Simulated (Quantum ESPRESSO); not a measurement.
# Al2W2O (Cmmm) in Quantum ESPRESSO: reference runs

Aim: a first look at Al2W2O with PBE, on the cell as given.

Everything below comes from runs of Quantum ESPRESSO 7.5. Logs are shortened: lines on timing, memory, paths and dates and some standing lists are left out, and cuts for length are marked.

**1. The structure**

Symmetry: Cmmm, No. 65, orthorhombic system. The conventional cell has a = 7.104 Å, b = 7.547 Å, c = 3.451 Å, α = 90.00°, β = 90.00°, γ = 90.00°. Al (site symmetry 2mm) is surrounded by 1 Al at 1.69 Å. Around W (site symmetry m2m) lie 2 Al at 1.96 Å and 1 O at 2.00 Å. O (site symmetry mmm) is surrounded by 2 W at 2.00 Å.

The cell was built by a generator and needn't be a form met in nature.

**2. Single point, PBE**

pw.in reads:

```
&CONTROL
  calculation = 'scf'
  prefix = 'pwscf'
  outdir = './tmp'
  pseudo_dir = './pseudo'
  tprnfor = .true.
  tstress = .true.
  disk_io = 'nowf'
/
&SYSTEM
  ibrav = 0
  nat = 5
  ntyp = 3
  ecutwfc = 55
  ecutrho = 440
  nbnd = 28
  occupations = 'smearing'
  smearing = 'fd'
  degauss = 0.00367493
/
&ELECTRONS
  conv_thr = 1d-09
  electron_maxstep = 120
  mixing_beta = 0.5
/
ATOMIC_SPECIES
Al    26.9815 Al.pbe-n-kjpaw_psl.1.0.0.UPF
W    183.8400 W_pbe_v1.2.uspp.F.UPF
O     15.9990 O.pbe-n-kjpaw_psl.0.1.UPF
CELL_PARAMETERS angstrom
   3.5521386200   -3.7735573600    0.0000000000
   3.5521386200    3.7735573600    0.0000000000
   0.0000000000    0.0000000000    3.4514494300
ATOMIC_POSITIONS crystal
Al     0.3813830000    0.3813830000    0.0000000000
Al     0.6186170000    0.6186170000    0.0000000000
W      0.7350852900    0.2649147100    0.0000000000
W      0.2649147100    0.7350852900    0.0000000000
O      0.0000000000    0.0000000000    0.0000000000
K_POINTS automatic
5 5 8 0 0 0
```

Potentials or basis: SSSP 1.3 efficiency PBE.

On the command line:

```bash
$ OMP_NUM_THREADS=1 pw.x -in pw.in > pw.out
```

pw.out:

```text
This program is part of the open-source Quantum ESPRESSO suite
     for quantum simulation of materials; please cite
         "P. Giannozzi et al., J. Phys.:Condens. Matter 21 395502 (2009);
         "P. Giannozzi et al., J. Phys.:Condens. Matter 29 465901 (2017);
         "P. Giannozzi et al., J. Chem. Phys. 152 154105 (2020);
     in publications or presentations arising from this work. More details at

     file Al.pbe-n-kjpaw_psl.1.0.0.UPF: wavefunction(s)  3S 3P renormalized
     file O.pbe-n-kjpaw_psl.0.1.UPF: wavefunction(s)  2P renormalized
     Message from routine setup:
     using ibrav=0 with symmetry is DISCOURAGED, use correct ibrav instead

     G-vector sticks info
     --------------------
     sticks:   dense  smooth     PW     G-vecs:    dense   smooth      PW
     Sum        3351    1671    495                97393    34433    5399

     Using Slab Decomposition

     bravais-lattice index     =            0
     lattice parameter (alat)  =       9.7933  a.u.
     unit-cell volume          =     624.4087 (a.u.)^3
     number of atoms/cell      =            5
     number of atomic types    =            3
     number of electrons       =        40.00
     number of Kohn-Sham states=           28
     kinetic-energy cutoff     =      55.0000  Ry
     charge density cutoff     =     440.0000  Ry
     scf convergence threshold =      1.0E-09
     mixing beta               =       0.5000
     number of iterations used =            8  plain     mixing
     Exchange-correlation= SLA  PW   PBX  PBC
                           (   1   4   3   4   0   0   0)

     celldm(1)=   9.793345  celldm(2)=   0.000000  celldm(3)=   0.000000
     celldm(4)=   0.000000  celldm(5)=   0.000000  celldm(6)=   0.000000

     crystal axes: (cart. coord. in units of alat)
               a(1) = (   0.685422  -0.728147   0.000000 )
               a(2) = (   0.685422   0.728147   0.000000 )
               a(3) = (   0.000000   0.000000   0.665992 )

     reciprocal axes: (cart. coord. in units 2 pi/alat)
               b(1) = (  0.729478 -0.686675  0.000000 )
               b(2) = (  0.729478  0.686675 -0.000000 )
               b(3) = ( -0.000000  0.000000  1.501518 )

     PseudoPot. # 1 for Al read from file:
     Al.pbe-n-kjpaw_psl.1.0.0.UPF
     Pseudo is Projector augmented-wave + core cor, Zval =  3.0
     Generated using "atomic" code by A. Dal Corso  v.5.1
     Shape of augmentation charge: PSQ
     Using radial grid of 1135 points,  6 beta functions with:
                l(1) =   0
                l(2) =   0
                l(3) =   1
                l(4) =   1
                l(5) =   2
                l(6) =   2
     Q(r) pseudized with 0 coefficients

     PseudoPot. # 2 for W  read from file:
     W_pbe_v1.2.uspp.F.UPF
     Pseudo is Ultrasoft + core correction, Zval = 14.0
     Generated by new atomic code, or converted to UPF format
     Using radial grid of  923 points,  8 beta functions with:
                l(1) =   0
                l(2) =   0
                l(3) =   0
                l(4) =   1
                l(5) =   1
                l(6) =   2
                l(7) =   2
                l(8) =   3
     Q(r) pseudized with  6 coefficients,  rinner =    1.350   1.350   1.350
                                                       1.350   1.350   1.350
                                                       1.350

     PseudoPot. # 3 for O  read from file:
     O.pbe-n-kjpaw_psl.0.1.UPF
     Pseudo is Projector augmented-wave + core cor, Zval =  6.0
     Generated using "atomic" code by A. Dal Corso  v.5.0.99 svn rev. 10869
     Shape of augmentation charge: BESSEL
     Using radial grid of 1095 points,  4 beta functions with:
                l(1) =   0
                l(2) =   0
                l(3) =   1
                l(4) =   1
     Q(r) pseudized with 0 coefficients

     atomic species   valence    mass     pseudopotential
     Al                3.00    26.98150     Al( 1.00)
     W                14.00   183.84000     W ( 1.00)
     O                 6.00    15.99900     O ( 1.00)

      8 Sym. Ops., with inversion, found

   Cartesian axes

     site n.     atom                  positions (alat units)
         1        Al     tau(   1) = (   0.5228162  -0.0000000   0.0000000  )
         2        Al     tau(   2) = (   0.8480268   0.0000000   0.0000000  )
         3        W      tau(   3) = (   0.6854215  -0.3423531   0.0000000  )
         4        W      tau(   4) = (   0.6854215   0.3423531   0.0000000  )
         5        O      tau(   5) = (   0.0000000   0.0000000   0.0000000  )

     number of k points=    45  Fermi-Dirac smearing, width (Ry)=  0.0037
                       cart. coord. in units 2pi/alat
        k(    1) = (   0.0000000   0.0000000   0.0000000), wk =   0.0100000
        k(    2) = (   0.0000000   0.0000000   0.1876898), wk =   0.0200000
        k(    3) = (   0.0000000   0.0000000   0.3753796), wk =   0.0200000
        k(    4) = (   0.0000000   0.0000000   0.5630694), wk =   0.0200000
        k(    5) = (   0.0000000   0.0000000  -0.7507592), wk =   0.0100000
        k(    6) = (   0.1458956   0.1373350   0.0000000), wk =   0.0400000
[... 37 lines left out ...]
        k(   44) = (  -0.0000000  -0.5493400   0.5630694), wk =   0.0400000
        k(   45) = (   0.0000000  -0.5493400  -0.7507592), wk =   0.0200000

     Dense  grid:    97393 G-vectors     FFT dimensions: (  72,  72,  45)

     Smooth grid:    34433 G-vectors     FFT dimensions: (  48,  48,  32)

     Initial potential from superposition of free atoms

     starting charge      39.7947, renormalised to      40.0000

     negative rho (up, down):  1.276E-01 0.000E+00
     Starting wfcs are   38 randomized atomic wfcs

     Self-consistent Calculation

     iteration #  1     ecut=    55.00 Ry     beta= 0.50
     Davidson diagonalization with overlap
     ethr =  1.00E-02,  avg # of iterations =  2.8

     negative rho (up, down):  1.323E-01 0.000E+00
[... 94 lines left out ...]
     iteration # 12     ecut=    55.00 Ry     beta= 0.50
     Davidson diagonalization with overlap
     ethr =  3.68E-12,  avg # of iterations =  4.4

     negative rho (up, down):  1.366E-01 0.000E+00

     End of self-consistent calculation

          k = 0.0000 0.0000 0.0000 (  4321 PWs)   bands (ev):

   -64.0607 -64.0538 -28.9258 -28.8428 -28.3704 -28.3368 -28.2555 -28.2492
    -9.4039   1.8209   2.8830   3.4010   5.6125   5.7135   7.7824   7.8092
     7.8496   8.5723   8.7073   9.5186  10.0016  10.0223  10.4921  10.8067
    11.4564  13.3990  14.2768  14.8771
[... 17 lines left out ...]
   -64.0588 -64.0519 -28.9191 -28.8371 -28.3642 -28.3314 -28.3229 -28.3150
    -9.3290   2.9691   2.9863   3.7821   4.6211   5.7144   6.4950   8.1718
     8.2258   8.3632   9.0026   9.5239  10.4849  10.8589  11.1107  11.5721
    11.7231  12.8743  12.8964  15.5568

          k = 0.0000 0.0000-0.7508 (  4304 PWs)   bands (ev):

   -64.0585 -64.0516 -28.9179 -28.8361 -28.3632 -28.3344 -28.3305 -28.3262
    -9.3160   2.9831   3.3631   3.8540   4.4454   5.3144   6.5479   8.0460
     8.2364   8.3576   9.0065   9.2781  10.9832  11.3072  11.5349  11.8904
    12.1043  12.7049  13.1701  13.4155
[... 24 lines left out ...]
   -64.0585 -64.0521 -28.9130 -28.8437 -28.3627 -28.3332 -28.3221 -28.3158
    -9.3179   2.1039   3.7616   4.2383   4.6535   5.7277   6.5495   7.8208
     8.1562   8.5741   9.1502   9.3961   9.8855  10.4263  10.6885  11.0193
    12.9016  12.9996  13.4592  15.1078

          k = 0.1459 0.1373-0.7508 (  4314 PWs)   bands (ev):

   -64.0582 -64.0518 -28.9119 -28.8427 -28.3617 -28.3336 -28.3322 -28.3270
    -9.3051   2.2350   3.9009   4.4827   4.5230   5.2012   6.6694   7.9521
     8.0064   8.4556   9.1336   9.2219   9.9378  10.5690  11.4351  12.2492
    12.5997  12.9835  13.2087  13.6489
[... 24 lines left out ...]
   -64.0580 -64.0526 -28.8995 -28.8582 -28.3599 -28.3365 -28.3202 -28.3177
    -9.2999   1.6189   4.0912   4.6976   4.9936   6.0319   6.4778   7.6403
     7.9505   8.6198   8.8270   9.3006   9.3873   9.6554  10.4732  11.1064
    13.0900  13.1627  14.2079  14.9244

          k = 0.2918 0.2747-0.7508 (  4316 PWs)   bands (ev):

   -64.0577 -64.0523 -28.8984 -28.8572 -28.3588 -28.3355 -28.3316 -28.3290
    -9.2874   1.7398   4.2190   4.5646   5.0136   5.7662   6.6518   7.7917
     7.9861   8.4996   8.5390   9.2664   9.3666   9.6778  11.3023  12.3661
    12.6236  12.8847  13.7904  14.0410
[... 24 lines left out ...]
   -64.0583 -64.0524 -28.9214 -28.8357 -28.3515 -28.3448 -28.3211 -28.3168
    -9.3189   2.8890   2.9434   4.3942   4.5223   5.8202   6.5389   8.1165
     8.4334   8.5251   8.6081   8.7832   8.9860  10.7760  10.8126  11.2438
    13.0451  13.3639  14.4909  14.8630

          k = 0.2918-0.0000-0.7508 (  4300 PWs)   bands (ev):

   -64.0580 -64.0520 -28.9202 -28.8347 -28.3505 -28.3438 -28.3326 -28.3280
    -9.3061   2.9598   3.2086   4.2830   4.5150   5.4976   6.6572   8.2790
     8.4591   8.4697   8.5508   8.6327   8.7169  11.2376  12.0963  12.1509
    12.7044  12.7841  13.2993  13.9282
[... 24 lines left out ...]
   -64.0578 -64.0528 -28.9165 -28.8414 -28.3681 -28.3285 -28.3194 -28.3186
    -9.3048   2.0955   3.8071   4.4560   4.9390   5.8992   6.4800   7.4477
     7.9854   8.3750   8.8379   9.0882   9.3233  10.4768  10.5860  11.1048
    12.7263  13.4834  14.3475  14.9070

          k = 0.4377 0.1373-0.7508 (  4292 PWs)   bands (ev):

   -64.0575 -64.0525 -28.9154 -28.8404 -28.3670 -28.3307 -28.3299 -28.3276
    -9.2923   2.2206   4.0316   4.2309   5.0484   5.5263   6.7057   7.6944
     7.8024   8.2584   8.6986   8.8766   9.3753  10.5936  11.6658  12.2941
    12.6885  12.7907  13.1917  14.1037
[... 24 lines left out ...]
   -64.0578 -64.0528 -28.9017 -28.8564 -28.3771 -28.3206 -28.3194 -28.3173
    -9.2951   1.6339   4.2291   4.4920   5.1615   6.0345   6.5886   7.0079
     7.7573   8.8320   9.0933   9.4125   9.5430  10.2011  10.2597  11.1547
    12.3554  13.0416  14.0063  14.3138

          k =-0.1459-0.4120-0.7508 (  4308 PWs)   bands (ev):

   -64.0575 -64.0525 -28.9006 -28.8554 -28.3761 -28.3320 -28.3286 -28.3185
    -9.2827   1.7512   4.3584   4.3590   5.3008   5.6548   6.7814   7.1766
     7.5201   8.8059   9.0561   9.4233   9.4318  10.2602  10.8245  12.3466
    12.3832  12.9821  13.0669  14.1731
[... 24 lines left out ...]
   -64.0582 -64.0524 -28.8983 -28.8591 -28.3750 -28.3219 -28.3211 -28.3160
    -9.3032   1.6396   4.0529   4.5852   4.8353   5.8569   6.7881   7.2758
     7.8860   8.9115   9.3144   9.3313   9.7192  10.3139  11.0264  11.2985
    11.5351  12.8707  13.6685  14.1999

          k = 0.0000-0.2747-0.7508 (  4300 PWs)   bands (ev):

   -64.0579 -64.0521 -28.8972 -28.8581 -28.3739 -28.3334 -28.3272 -28.3202
    -9.2907   1.7593   4.1295   4.5943   5.0150   5.3548   6.9037   7.4318
     7.6457   8.9120   9.3340   9.3587   9.5329  10.8462  11.1957  11.6877
    12.3323  13.0002  13.1614  13.3628
[... 24 lines left out ...]
   -64.0575 -64.0531 -28.9251 -28.8334 -28.3837 -28.3196 -28.3183 -28.3131
    -9.3031   2.8914   3.0982   4.3405   4.7041   6.2126   6.7523   6.9387
     7.9027   7.9148   8.5686   9.5553   9.9109  10.3821  10.9592  11.2958
    12.0473  13.7003  14.0355  14.2554

          k = 0.5836-0.0000-0.7508 (  4266 PWs)   bands (ev):

   -64.0572 -64.0528 -28.9239 -28.8324 -28.3827 -28.3309 -28.3297 -28.3122
    -9.2907   2.9129   3.4581   4.0410   4.7520   5.9752   7.0922   7.1498
     7.3765   7.9595   8.4363   9.4495   9.9941  11.2992  11.3049  12.0355
    12.4241  12.7753  12.9829  14.4961
[... 24 lines left out ...]
   -64.0575 -64.0531 -28.9187 -28.8400 -28.3874 -28.3203 -28.3176 -28.3094
    -9.2971   2.1272   3.9909   4.5184   4.6070   6.1831   6.6752   6.7734
     7.6092   8.3124   8.8451   9.9245   9.9835  10.2475  10.7261  11.2186
    12.0351  13.0289  13.4753  14.7855

          k = 0.0000-0.5493-0.7508 (  4272 PWs)   bands (ev):

   -64.0571 -64.0528 -28.9175 -28.8390 -28.3863 -28.3317 -28.3289 -28.3085
    -9.2848   2.2418   4.0864   4.5056   4.5963   5.8621   6.8674   7.1031
     7.2084   8.2650   8.7626   9.7817  10.3284  10.6901  10.8487  12.1695
    12.1998  12.7868  13.1745  13.9086

     the Fermi energy is     9.3865 ev

!    total energy              =    -437.14956132 Ry
     estimated scf accuracy    <          3.6E-10 Ry
     smearing contrib. (-TS)   =      -0.00433337 Ry
     internal energy E=F+TS    =    -437.14522795 Ry

     The total energy is F=E-TS. E is the sum of the following terms:
     one-electron contribution =    -142.27021210 Ry
     hartree contribution      =      84.04630326 Ry
     xc contribution           =     -95.57732524 Ry
     ewald contribution        =    -204.12231070 Ry
     one-center paw contrib.   =     -79.22168317 Ry

     convergence has been achieved in  12 iterations

     negative rho (up, down):  1.366E-01 0.000E+00

     Forces acting on atoms (cartesian axes, Ry/au):

     atom    1 type  1   force =    -1.24485682   -0.00000000    0.00000000
     atom    2 type  1   force =     1.24485682    0.00000000    0.00000000
     atom    3 type  2   force =     0.00000000   -0.96680401    0.00000000
     atom    4 type  2   force =    -0.00000000    0.96680401    0.00000000
     atom    5 type  3   force =     0.00000000    0.00000000    0.00000000

     Total force =     2.229071     Total SCF correction =     0.000009

     Computing stress (Cartesian axis) and pressure

     negative rho (up, down):  1.366E-01 0.000E+00
          total   stress  (Ry/bohr**3)                   (kbar)     P=      656.85
   0.00504111  -0.00000000   0.00000000          741.57       -0.00        0.00
  -0.00000000   0.00960509   0.00000000           -0.00     1412.96        0.00
   0.00000000   0.00000000  -0.00125073            0.00        0.00     -183.99

=------------------------------------------------------------------------------=
   JOB DONE.
=------------------------------------------------------------------------------=
```

Run time: 98 s. Hardware: 1 thread of Intel Xeon 6975P-C (Granite Rapids), shared host; peak memory 0.75 GiB.

What came out:

* Free energy: -5947.7228 eV
* Pressure: 65.7 GPa
* Largest force: 32.007 eV/Å
* Band gap on the k mesh: none (metal or under the smearing width)

Forces in eV/Å, atoms in the order of the input:
```
Al  -32.007   0.000   0.000
Al   32.007   0.000   0.000
W     0.000 -24.858   0.000
W     0.000  24.858   0.000
O     0.000   0.000   0.000
```

Caveat: the pressure on the cell as given is tens of GPa; forces of over 1 eV/Å show positions far from the minimum, so gaps and moduli don't describe the material at rest. Spin-orbit coupling is left out, which matters for the levels of W.
